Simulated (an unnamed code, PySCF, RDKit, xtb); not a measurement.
**AlBGeH4: from the formula to a structure**

Task: start from the formula AlBGeH4, draw up candidate structures, narrow them down in stages, and characterise the one that lies lowest at 298.15 K.

Plan: many cheap relaxations first (GFN2-xTB), then density-functional screening, relaxation at PBE0-D3(BJ)/def2-SVP, vibrations and a final energy. The numbers are computed, not measured.

8 further runs of the same task are left out: 1 that didn't finish, 7 set aside as unsound or not needed.

### Step 1. Candidates

A program enumerates the bonding patterns with one Lewis structure each (two rings at most, one unusual centre or charged pair), with their diastereomers. O–O, O–halogen and N–halogen bonds and N–N–N chains are not drawn. That gives 25 candidates.

c023 [B+]1[AlH2-][GeH2]1; c063 [BH2][Ge][AlH2] (triplet); c091 [BH2][AlH][GeH]; c158 [BH2-]1[AlH][GeH+]1; c177 [BH2][GeH2][Al] (triplet); c332 [B][GeH2][AlH2] (triplet); c349 [Al][BH][GeH3] (triplet); c447 [BH2][AlH][GeH] (triplet); c491 [AlH2][BH][GeH] (triplet); c516 [BH]=[GeH][AlH2]; c585 [AlH+][BH-]=[GeH2]; c641 [BH]1[AlH2-][GeH+]1; c649 [BH]=[Ge+][AlH3-]; c651 [BH2][GeH2][Al]; c678 [Al][BH][GeH3]; c689 [B][AlH][GeH3]; c690 [B][AlH][GeH3] (triplet); c698 [B][GeH2][AlH2]; c737 [BH2][GeH-][AlH+]; c743 [BH]1[AlH][GeH2]1; c744 [AlH2][BH][GeH]; c873 [BH2-]1[Al+][GeH2]1; c907 [AlH2][B]=[GeH2]; c968 [BH2][Al+][GeH2-]; c969 [BH2][Ge][AlH2].

Candidates are built by distance geometry, with a force field where one applies, in up to four conformers (letters a to d). 10 starts with atoms placed at random are added, to find patterns that the rules miss.

### Step 2. Cheap relaxation of all starts

All 42 starts are relaxed the same way. One of them, c023a (enumerated, embedded by distance geometry and UFF), in full:

start.xyz reads:

```xyz
7
c023a
Al    -1.225129     2.334642     1.684003
B     -1.546608     1.344831    -0.005434
Ge    -1.046715    -0.066857     1.119637
H      0.221569     2.821969     2.073423
H     -2.247341     2.526976     2.872975
H      0.435699    -0.559175     1.282521
H     -1.953164    -0.868108     2.065649
```

Started as:

```sh
$ xtb start.xyz --gfn 2 --opt
```

The program printed, cut to the lines that bear on the results:

```text
* xtb version 6.7.1
[...]
          :  # basis functions                  28          :
[...]
          :  # electrons                        14          :
[...]
          :  Hamiltonian                  GFN2-xTB          :
[...]
          :  net charge                          0          :
          :  unpaired electrons                  0          :
[...]
   *** convergence criteria satisfied after 19 iterations ***
[...]
   *** GEOMETRY OPTIMIZATION CONVERGED AFTER 26 ITERATIONS ***
[...]
   *** convergence criteria satisfied after 3 iterations ***
[...]
         ::                     SUMMARY                     ::
         :::::::::::::::::::::::::::::::::::::::::::::::::::::
         :: total energy              -6.132189410738 Eh    ::
         :: gradient norm              0.000094037566 Eh/a0 ::
         :: HOMO-LUMO gap              0.915607666554 eV    ::
         ::.................................................::
         :: SCC energy                -6.180813659292 Eh    ::
         :: -> isotropic ES            0.032020269800 Eh    ::
         :: -> anisotropic ES          0.004318315304 Eh    ::
         :: -> anisotropic XC         -0.011709967930 Eh    ::
         :: -> dispersion             -0.003498938722 Eh    ::
         :: repulsion energy           0.048624248553 Eh    ::
         :: add. restraining           0.000000000000 Eh    ::
         :: total charge               0.000000000000 e     ::
         :::::::::::::::::::::::::::::::::::::::::::::::::::::
[...]
         7        2.0000           -0.3444536              -9.3731 (HOMO)
         8                         -0.3108056              -8.4575 (LUMO)
[...]
          | TOTAL ENERGY               -6.132189410738 Eh   |
          | GRADIENT NORM               0.000094037566 Eh/α |
          | HOMO-LUMO GAP               0.915607666554 eV   |
           -------------------------------------------------
[...]
```

### Step 3. The minima found

41 of the 42 relaxations converged; 18 ended on a minimum already found. 23 distinct structures remain, the lowest 22 here:

| label | start | SMILES after | spin | energy (kcal/mol) | note |
| --- | --- | --- | --- | --- | --- |
| c969a | drawn and random | [BH2]1[AlH2][Ge]1 ‡ | singlet | 0.0 | bonds changed |
| c158a | drawn and random | [BH2]1[AlH2][Ge]1 ‡ | singlet | 1.5 | bonds changed |
| c903 | random and drawn | [BH2]1[AlH][GeH]1 ‡ | singlet | 1.9 |  |
| c363 | random | [BH3][Al][GeH] ‡ | singlet | 17.6 |  |
| c968a | drawn and random | [BH2][Al][GeH2] ‡ | singlet | 19.7 |  |
| c063a | drawn | [BH2][Ge][AlH2] | triplet | 27.7 |  |
| c063b | drawn | [BH2][Ge][AlH2] | triplet | 28.1 |  |
| c289 | random | [H]1[BH2]2[GeH][Al]12 ‡ | singlet | 29.4 |  |
| c928 | random | [H]1[Al]2[H][Ge]1[BH2]2 ‡ | singlet | 29.6 | H-bridged |
| c447a | drawn | [BH2][AlH][GeH] | triplet | 32.7 |  |
| c491a | drawn | [H]1[AlH2][BH][Ge]1 ‡ | triplet | 35.0 | H-bridged |
| c651a | drawn | [BH2][Ge]1[H][Al][H]1 ‡ | singlet | 37.5 | H-bridged |
| c768 | random and drawn | [BH]1[AlH][GeH2]1 | singlet | 37.7 |  |
| c332b | drawn | [BH][Ge][AlH3] ‡ | triplet | 38.1 | bonds changed |
| c907a | drawn | [H][H][AlH]1[BH][Ge]1 ‡ | singlet | 44.8 | bonds changed |
| c177b | drawn | [BH2][GeH][AlH] ‡ | triplet | 50.2 | bonds changed |
| c873a | drawn | [BH2-]1[Al+][GeH2]1 | singlet | 51.0 |  |
| c023a | drawn | [AlH2][B]=[GeH2] | singlet | 55.7 | bonds changed |
| c690a | drawn | [BH][AlH]1[H][Ge][H]1 ‡ | triplet | 67.7 | H-bridged |
| c678a | drawn | [Al][BH][GeH3] | singlet | 69.4 |  |
| c689a | drawn | [AlH][B][GeH3] ‡ | singlet | 76.5 | bonds changed |
| c349a | drawn | [Al][BH][GeH3] | triplet | 83.3 |  |

‡ marks the bonded skeleton alone, with all bonds drawn single: no Lewis structure was assigned that passes a check against the bond lengths.

GFN2-xTB has no spin polarisation, so it can't rank spin states and is rough for open shells.

### Step 4. Second filter: single points

A choice of the minima (the low ones first, few conformers of a pattern, up to a cap) and the lowest that fell apart get a single point at r2SCAN-D4/def2-SVP on the tight-binding geometry, and one at HF/STO-3G for comparison. The lowest singlets are also tried as triplets at the same geometry (label ending in t). The first, c969a:

input.yaml reads:

```yaml
crystal:
  periodic: [false, false, false]
  atoms:
    - symbol: Al
      position_ang: [-1.038840, 0.604744, 2.511312]
    - symbol: B
      position_ang: [-1.140029, 1.620117, 0.521057]
    - symbol: Ge
      position_ang: [-2.886743, 0.694671, 0.757142]
    - symbol: H
      position_ang: [-0.974522, 2.765039, 0.791315]
    - symbol: H
      position_ang: [-0.239335, 1.131076, -0.080544]
    - symbol: H
      position_ang: [-0.117124, -0.643515, 2.760438]
    - symbol: H
      position_ang: [-1.077521, 1.411283, 3.860236]
basis:
  gaussian: {orbitals: def2-SVP}
magnetization: {spin_polarized: false}
hamiltonian: {xc: {name: r2SCAN}, dispersion: d4}
scf: {lower_state_search: "off"}
```

Started as:

```sh
$ dft run input.yaml --threads 1 --pin off --max-ram 2610MiB --events-out events.jsonl --progress --plain --runs-dir runs
```

The program printed, cut to the lines that bear on the results:

```text
Warning: RAYON_NUM_THREADS=1 ignored (pool sized by the plan → 1); use --threads N
Functional definition: r2SCAN
  name "r2SCAN"
[...]
930 factors; their error is unknown
[...]
mean field -63843.22085419 eV, -2346.1950919021 hartree, gradient 2.9e-6 eV, S^2 0.000000; 0 other end points of the search recorded, 0 dependent functions left out
reference -63843.22086534 eV, -2346.1950923119 hartree; 27, 27 occupied and 57, 57 virtual orbitals, 930 factors
Total energy: -63843.25292011 eV, -2346.1962703031 hartree
Checks for a lower state left out: stability, starts, cluster_reference, orbital_swaps, neighbouring_geometries, increment
```

Run time: 3 s. Hardware: 1 thread of Arm Neoverse V1, shared host.

Relative energies in kcal/mol, each column from its lowest structure that stays in one piece:

| label | SMILES | spin | GFN2-xTB | HF/STO-3G | r2SCAN-D4/def2-SVP |
| --- | --- | --- | --- | --- | --- |
| c158a | [BH2]1[AlH2][Ge]1 ‡ | singlet | 1.5 | 31.9 | 0.0 |
| c289 | [H]1[BH2]2[GeH][Al]12 ‡ | singlet | 29.4 | 47.9 | 5.6 |
| c969a | [BH2]1[AlH2][Ge]1 ‡ | singlet | 0.0 | 10.0 | 7.0 |
| c903 | [BH2]1[AlH][GeH]1 ‡ | singlet | 1.9 | 42.9 | 10.2 |
| c928 | [H]1[Al]2[H][Ge]1[BH2]2 ‡ | singlet | 29.6 | 64.6 | 14.6 |
| c063b | [BH2][Ge][AlH2] | triplet | 28.1 | 0.0 | 19.5 |
| c063a | [BH2][Ge][AlH2] | triplet | 27.7 | 1.7 | 19.9 |
| c289t | [H]1[BH2]2[GeH][Al]12 ‡ | triplet | – | – | 20.0 |
| c447a | [BH2][AlH][GeH] | triplet | 32.7 | 45.3 | 20.0 |
| c491a | [H]1[AlH2][BH][Ge]1 ‡ | triplet | 35.0 | 47.6 | 21.7 |
| c968a | [BH2][Al][GeH2] ‡ | singlet | 19.7 | 55.8 | 24.8 |
| c363 | [BH3][Al][GeH] ‡ | singlet | 17.6 | 28.2 | 25.2 |
| c158at | [BH2]1[AlH2][Ge]1 ‡ | triplet | – | – | 33.1 |
| c332b | [BH][Ge][AlH3] ‡ | triplet | 38.1 | 57.4 | 47.4 |
| c177b | [BH2][GeH][AlH] ‡ | triplet | 50.2 | 77.6 | 48.1 |

‡ marks the bonded skeleton alone, with all bonds drawn single: no Lewis structure was assigned that passes a check against the bond lengths.

### Step 5. Relaxing the best candidates

6 candidates are relaxed at PBE0-D3(BJ)/def2-SVP (chosen among the lowest in one piece, with other spins of them). The first, c158a:

input.yaml reads:

```yaml
crystal:
  periodic: [false, false, false]
  atoms:
    - {symbol: Al, position_ang: [-0.680580, 1.550919, 2.462416]}
    - {symbol: B, position_ang: [-1.506620, 0.956793, 0.532189]}
    - {symbol: Ge, position_ang: [-2.621243, 0.183575, 2.051577]}
    - {symbol: H, position_ang: [-0.388732, 0.587624, 0.292639]}
    - {symbol: H, position_ang: [-1.971684, 1.622458, -0.326902]}
    - {symbol: H, position_ang: [0.241063, 2.672788, 3.091580]}
    - {symbol: H, position_ang: [-0.569013, -0.042218, 2.987357]}
basis:
  gaussian:
    orbitals: def2-SVP
hamiltonian:
  xc: {name: PBE0}
  dispersion: d3bj
scf:
  lower_state_search: "off"
relax:
  f_tol: 0.003
```

Started as:

```sh
$ dft run input.yaml --threads 1 --pin off --max-ram 2610MiB --events-out events.jsonl --progress --plain --runs-dir runs
```

The program printed:

```text
Warning: RAYON_NUM_THREADS=1 ignored (pool sized by the plan → 1); use --threads N
The last accepted step is kept in runs//last_step.txt (removed where the run ends without a failure and the disk answers)
Functional definition: PBE0
  name "PBE0"
  parameter a = 0.25
  parameter kappa = 0.804
  parameter beta = 0.06672455060314922
  exchange = (1 - a)*pbe_x(kappa = kappa, mu = beta*pi^2/3) + a*exact_x
  correlation = pbe_c(beta = beta)
these checks for a lower state are left out or cut short: stability, starts, cluster_reference, orbital_swaps, neighbouring_geometries, increment
890 factors; integrals over basis functions are off by at most 3.1e-4 eV
mean field evaluation 1: about -63827.9182 eV, gradient 4.0e1 eV
mean field evaluation 2: about -63818.9099 eV, gradient 5.9e1 eV
mean field evaluation 4: about -63833.5652 eV, gradient 4.3e0 eV
mean field evaluation 8: about -63833.6355 eV, gradient 9.7e-2 eV
mean field evaluation 16: about -63833.6355 eV, gradient 1.3e-5 eV
mean field -63833.63554788 eV, -2345.8428383922 hartree, gradient 4.9e-6 eV, S^2 0.000000; 0 other end points of the search recorded, 0 dependent functions left out
the calculation of the forces begins
reference -63833.63557524 eV, -2345.8428393980 hartree; 27, 27 occupied and 57, 57 virtual orbitals, 890 factors
relax step   1: F+E_penalty+E_count = -63833.77177521 eV  Δ(F+E_penalty+E_count) = +0.000e0 eV  max|allowed force component| = 9.191e-1 eV/Å  Δτ_max = 0.0000 Å  (15 SCF iters, accepted)
these checks for a lower state are left out or cut short: stability, starts, cluster_reference, orbital_swaps, neighbouring_geometries, increment
890 factors; integrals over basis functions are off by at most 5.1e-4 eV
mean field -63833.88799813 eV, -2345.8521157681 hartree, gradient 1.8e-6 eV, S^2 0.000000; 0 other end points of the search recorded, 0 dependent functions left out
the calculation of the forces begins
reference -63833.88802551 eV, -2345.8521167740 hartree; 27, 27 occupied and 57, 57 virtual orbitals, 890 factors
relax step   2: F+E_penalty+E_count = -63834.02425762 eV  Δ(F+E_penalty+E_count) = -2.525e-1 eV  max|allowed force component| = 3.990e-1 eV/Å  Δτ_max = 0.1973 Å  (20 SCF iters, accepted)
these checks for a lower state are left out or cut short: stability, starts, cluster_reference, orbital_swaps, neighbouring_geometries, increment
890 factors; integrals over basis functions are off by at most 7.2e-4 eV
mean field evaluation 32: about -63834.0589 eV, gradient 3.1e-6 eV
mean field -63834.05885900 eV, -2345.8583947890 hartree, gradient 3.1e-6 eV, S^2 0.000000; 0 other end points of the search recorded, 0 dependent functions left out
the calculation of the forces begins
reference -63834.05888629 eV, -2345.8583957920 hartree; 27, 27 occupied and 57, 57 virtual orbitals, 890 factors
relax step   3: F+E_penalty+E_count = -63834.19405849 eV  Δ(F+E_penalty+E_count) = -1.698e-1 eV  max|allowed force component| = 5.843e-1 eV/Å  Δτ_max = 0.1953 Å  (19 SCF iters, accepted)
[... from here on, the SCF cycles and remarks between the steps are left out ...]
relax step   4: F+E_penalty+E_count = -63834.34700771 eV  Δ(F+E_penalty+E_count) = -1.529e-1 eV  max|allowed force component| = 3.599e-1 eV/Å  Δτ_max = 0.1904 Å  (20 SCF iters, accepted)
relax step   5: F+E_penalty+E_count = -63834.42810921 eV  Δ(F+E_penalty+E_count) = -8.110e-2 eV  max|allowed force component| = 4.040e-1 eV/Å  Δτ_max = 0.1951 Å  (20 SCF iters, accepted)
relax step   6: F+E_penalty+E_count = -63834.42358679 eV  Δ(F+E_penalty+E_count) = +4.522e-3 eV  max|allowed force component| = 5.443e-1 eV/Å  Δτ_max = 0.2000 Å  (18 SCF iters, rejected (line search))
relax step   7: F+E_penalty+E_count = -63834.45827280 eV  Δ(F+E_penalty+E_count) = -3.016e-2 eV  max|allowed force component| = 1.544e-1 eV/Å  Δτ_max = 0.0975 Å  (19 SCF iters, accepted)
relax step   8: F+E_penalty+E_count = -63834.46632822 eV  Δ(F+E_penalty+E_count) = -8.055e-3 eV  max|allowed force component| = 1.664e-1 eV/Å  Δτ_max = 0.1000 Å  (20 SCF iters, accepted)
relax step   9: F+E_penalty+E_count = -63834.47357699 eV  Δ(F+E_penalty+E_count) = -7.249e-3 eV  max|allowed force component| = 2.297e-1 eV/Å  Δτ_max = 0.1463 Å  (20 SCF iters, accepted)
relax step  10: F+E_penalty+E_count = -63834.48069337 eV  Δ(F+E_penalty+E_count) = -7.116e-3 eV  max|allowed force component| = 8.810e-2 eV/Å  Δτ_max = 0.0617 Å  (20 SCF iters, accepted)
relax step  11: F+E_penalty+E_count = -63834.48189509 eV  Δ(F+E_penalty+E_count) = -1.202e-3 eV  max|allowed force component| = 6.591e-2 eV/Å  Δτ_max = 0.0278 Å  (21 SCF iters, accepted)
relax step  12: F+E_penalty+E_count = -63834.48172700 eV  Δ(F+E_penalty+E_count) = +1.681e-4 eV  max|allowed force component| = 6.548e-2 eV/Å  Δτ_max = 0.0166 Å  (22 SCF iters, rejected (line search))
relax step  13: F+E_penalty+E_count = -63834.48228503 eV  Δ(F+E_penalty+E_count) = -3.899e-4 eV  max|allowed force component| = 1.341e-2 eV/Å  Δτ_max = 0.0080 Å  (15 SCF iters, accepted)
relax step  14: F+E_penalty+E_count = -63834.48232186 eV  Δ(F+E_penalty+E_count) = -3.684e-5 eV  max|allowed force component| = 1.227e-2 eV/Å  Δτ_max = 0.0179 Å  (21 SCF iters, accepted)
relax step  15: F+E_penalty+E_count = -63834.48234886 eV  Δ(F+E_penalty+E_count) = -2.699e-5 eV  max|allowed force component| = 3.596e-3 eV/Å  Δτ_max = 0.0029 Å  (13 SCF iters, accepted)
these checks for a lower state are left out or cut short: stability, starts, cluster_reference, orbital_swaps, neighbouring_geometries, increment
890 factors; integrals over basis functions are off by at most 9.3e-4 eV
mean field -63834.35294145 eV, -2345.8692021199 hartree, gradient 2.6e-6 eV, S^2 0.000000; 0 other end points of the search recorded, 0 dependent functions left out
the calculation of the forces begins
reference -63834.35296794 eV, -2345.8692030935 hartree; 27, 27 occupied and 57, 57 virtual orbitals, 890 factors
relax step  16: F+E_penalty+E_count = -63834.48234996 eV  Δ(F+E_penalty+E_count) = -1.103e-6 eV  max|allowed force component| = 1.765e-3 eV/Å  Δτ_max = 0.0013 Å  (12 SCF iters, accepted)
Total energy: -63834.48237645 eV, -2345.8739587684 hartree
Atom 0 at    -0.584844     1.483540     2.336379 Å, force     0.000822    -0.000285    -0.000112 eV/Å
Atom 1 at    -1.460947     1.012112     0.580261 Å, force     0.000602    -0.001765    -0.001493 eV/Å
Atom 2 at    -2.430345    -0.089312     1.994366 Å, force     0.000200    -0.000665    -0.001282 eV/Å
Atom 3 at    -0.387915     1.657313     0.466784 Å, force     0.000032    -0.000089     0.000969 eV/Å
Atom 4 at    -2.085288     1.082593    -0.444048 Å, force    -0.001439     0.001186     0.000694 eV/Å
Atom 5 at     0.681065     2.224747     2.901849 Å, force     0.000367     0.000571     0.000236 eV/Å
Atom 6 at    -1.228536     0.160945     3.255265 Å, force    -0.000584     0.001046     0.000987 eV/Å
Dipole moment:     0.210528     0.132316     0.150504 e Å
Checks for a lower state left out: stability, starts, cluster_reference, orbital_swaps, neighbouring_geometries, increment
```

Wall time 44 s (1 thread of Arm Neoverse V1, shared host).

Energy change by step (eV): 0.0000, -0.2525, -0.4223, -0.5752, -0.6563, -0.6518, -0.6865, -0.6946, -0.7018, -0.7089, -0.7101, -0.7100, -0.7105, -0.7105, -0.7106, -0.7106.

After the run. Bond lengths: Al1–B2 2.018 Å, Al1–Ge3 2.449 Å, B2–Ge3 2.038 Å, B2–H4 1.257 Å, B2–H5 1.202 Å, Al1–H6 1.572 Å, Al1–H7 1.734 Å. Some angles: Al1–B2–Ge3 74.3°, B2–Al1–Ge3 53.2°, Al1–Ge3–B2 52.5°, Al1–B2–H4 65.7°, Al1–B2–H5 162.5°, Ge3–B2–H4 138.2°, Ge3–B2–H5 112.1°, B2–Al1–H6 140.6°, B2–Al1–H7 97.0°, Ge3–Al1–H6 163.7°. H7 bridges Al1 and Ge3 (1.734 and 1.760 Å).

### Step 6. The relaxed candidates

| label | spin | r2SCAN-D4/def2-SVP (kcal/mol) | PBE0-D3(BJ)/def2-SVP, relaxed (kcal/mol) | time | note |
| --- | --- | --- | --- | --- | --- |
| c158a | singlet | 0.0 | 0.0 | 44 s | H-bridged |
| c969a | singlet | 7.0 | 0.0 | 2.6 min | same minimum as c158a |
| c903 | singlet | 10.2 | 0.0 | 47 s | same minimum as c158a |
| c289 | singlet | 5.6 | 8.6 | 54 s | rearranged to [GeH][BH]1[H][Al][H]1 ‡ |
| c928 | singlet | 14.6 | 20.9 | 26 s | H-bridged |
| c063b | triplet | 19.5 | 30.3 | 3.5 min |  |

‡ marks the bonded skeleton alone, with all bonds drawn single: no Lewis structure was assigned that passes a check against the bond lengths.

c158a: Bond lengths: Al1–B2 2.018 Å, Al1–Ge3 2.449 Å, B2–Ge3 2.038 Å, B2–H4 1.257 Å, B2–H5 1.202 Å, Al1–H6 1.572 Å, Al1–H7 1.734 Å. Some angles: Al1–B2–Ge3 74.3°, B2–Al1–Ge3 53.2°, Al1–Ge3–B2 52.5°, Al1–B2–H4 65.7°, Al1–B2–H5 162.5°, Ge3–B2–H4 138.2°, Ge3–B2–H5 112.1°, B2–Al1–H6 140.6°, B2–Al1–H7 97.0°, Ge3–Al1–H6 163.7°. H7 bridges Al1 and Ge3 (1.734 and 1.760 Å).

c969a: Bond lengths: Al1–B2 2.018 Å, Al1–Ge3 2.449 Å, B2–Ge3 2.038 Å, B2–H4 1.257 Å, B2–H5 1.202 Å, Al1–H6 1.572 Å, Al1–H7 1.734 Å. Some angles: Al1–B2–Ge3 74.3°, B2–Al1–Ge3 53.2°, Al1–Ge3–B2 52.5°, Al1–B2–H4 65.7°, Al1–B2–H5 162.4°, Ge3–B2–H4 138.3°, Ge3–B2–H5 112.0°, B2–Al1–H6 140.6°, B2–Al1–H7 97.0°, Ge3–Al1–H6 163.8°. H7 bridges Al1 and Ge3 (1.734 and 1.760 Å).

c903: Bond lengths: Al1–B2 2.018 Å, Al1–Ge3 2.449 Å, B2–Ge3 2.038 Å, Al1–H4 1.735 Å, B2–H5 1.202 Å, Al1–H6 1.572 Å, B2–H7 1.257 Å. Some angles: Al1–B2–Ge3 74.3°, B2–Al1–Ge3 53.2°, Al1–Ge3–B2 52.5°, Al1–B2–H5 162.3°, Al1–B2–H7 65.7°, Ge3–B2–H5 112.1°, Ge3–B2–H7 138.2°, B2–Al1–H4 97.0°, B2–Al1–H6 140.6°, Ge3–Al1–H4 45.9°. H4 bridges Al1 and Ge3 (1.735 and 1.760 Å).

c289: Bond lengths: Al1–B2 2.263 Å, B2–Ge3 2.110 Å, B2–H4 1.210 Å, Ge3–H5 1.656 Å, B2–H6 1.263 Å, B2–H7 1.263 Å. Some angles: Al1–B2–Ge3 86.7°, Al1–B2–H4 158.3°, Al1–B2–H6 60.4°, Al1–B2–H7 60.4°, Ge3–B2–H4 115.0°, Ge3–B2–H6 109.9°, Ge3–B2–H7 109.6°, B2–Ge3–H5 92.7°, H4–B2–H6 108.9°, H4–B2–H7 108.9°.

### Step 7. Are they minima? Harmonic frequencies

The lowest few in one piece go on as finalists (c063b drops out). Harmonic vibrations at PBE0-D3(BJ)/def2-SVP test each finalist and give the zero-point energy and the thermal terms. The first, c158a:

input.yaml reads:

```yaml
crystal:
  periodic: [false, false, false]
  atoms:
    - {symbol: Al, position_ang: [-0.584844, 1.483540, 2.336379]}
    - {symbol: B, position_ang: [-1.460947, 1.012112, 0.580261]}
    - {symbol: Ge, position_ang: [-2.430345, -0.089312, 1.994366]}
    - {symbol: H, position_ang: [-0.387915, 1.657313, 0.466784]}
    - {symbol: H, position_ang: [-2.085288, 1.082593, -0.444048]}
    - {symbol: H, position_ang: [0.681065, 2.224747, 2.901849]}
    - {symbol: H, position_ang: [-1.228536, 0.160945, 3.255265]}
basis:
  gaussian: {orbitals: def2-SVP}
hamiltonian: {xc: pbe0, dispersion: d3bj}
scf: {lower_state_search: off}
phonons: {}
```

Started as:

```sh
$ dft run input.yaml --threads 1 --pin off --max-ram 2610MiB --events-out events.jsonl --progress --plain --runs-dir runs
```

The program printed, cut to the lines that bear on the results:

```text
Warning: RAYON_NUM_THREADS=1 ignored (pool sized by the plan → 1); use --threads N
[... 2 set-up lines as earlier in the session ...]
[...]
893 factors; integrals over basis functions are off by at most 2.7e-4 eV
[...]
mean field -63834.35293619 eV, -2345.8692019266 hartree, gradient 1.6e-6 eV, S^2 0.000000; 0 other end points of the search recorded, 0 dependent functions left out
[...]
Atom 5 at     0.681065     2.224747     2.901849 Å, force     0.000362     0.000570     0.000250 eV/Å
Atom 6 at    -1.228536     0.160945     3.255265 Å, force    -0.000583     0.001046     0.000994 eV/Å
Dipole moment:     0.210530     0.132317     0.150505 e Å
Vibrations: 132.64 341.30 384.54 445.57 534.28 578.30 636.37 688.55 739.89 1226.97 1245.41 1500.73 1999.58 2284.03 2684.57 cm⁻¹, zero-point energy 0.956088 eV
Checks for a lower state left out: stability, starts, cluster_reference, orbital_swaps, neighbouring_geometries, increment
```

It took 98 s on 1 thread of Arm Neoverse V1, shared host.

### Step 8. Thermal terms of the finalists

At 298.15 K and 1 atm, ideal gas, rigid rotor and harmonic oscillator:

| label | SMILES | spin | point group | lowest mode (cm⁻¹) | zero-point (kcal/mol) | G − E (kcal/mol) |
| --- | --- | --- | --- | --- | --- | --- |
| c158a | [H]1[BH]2[Ge]3[H][AlH]123 ‡ | singlet | C1 | 133 | 22.0 | 3.6 |
| c289 | [GeH][BH]1[H][Al][H]1 ‡ | singlet | Cs | 195 | 22.2 | 3.9 |
| c928 | [H]1[Al]2[H][Ge]1[BH2]2 ‡ | singlet | Cs | 179 | 22.0 | 3.9 |

Chiral structures get −RT ln 2 for their mirror image.

‡ marks the bonded skeleton alone, with all bonds drawn single: no Lewis structure was assigned that passes a check against the bond lengths.

[end of part 1 of 2]
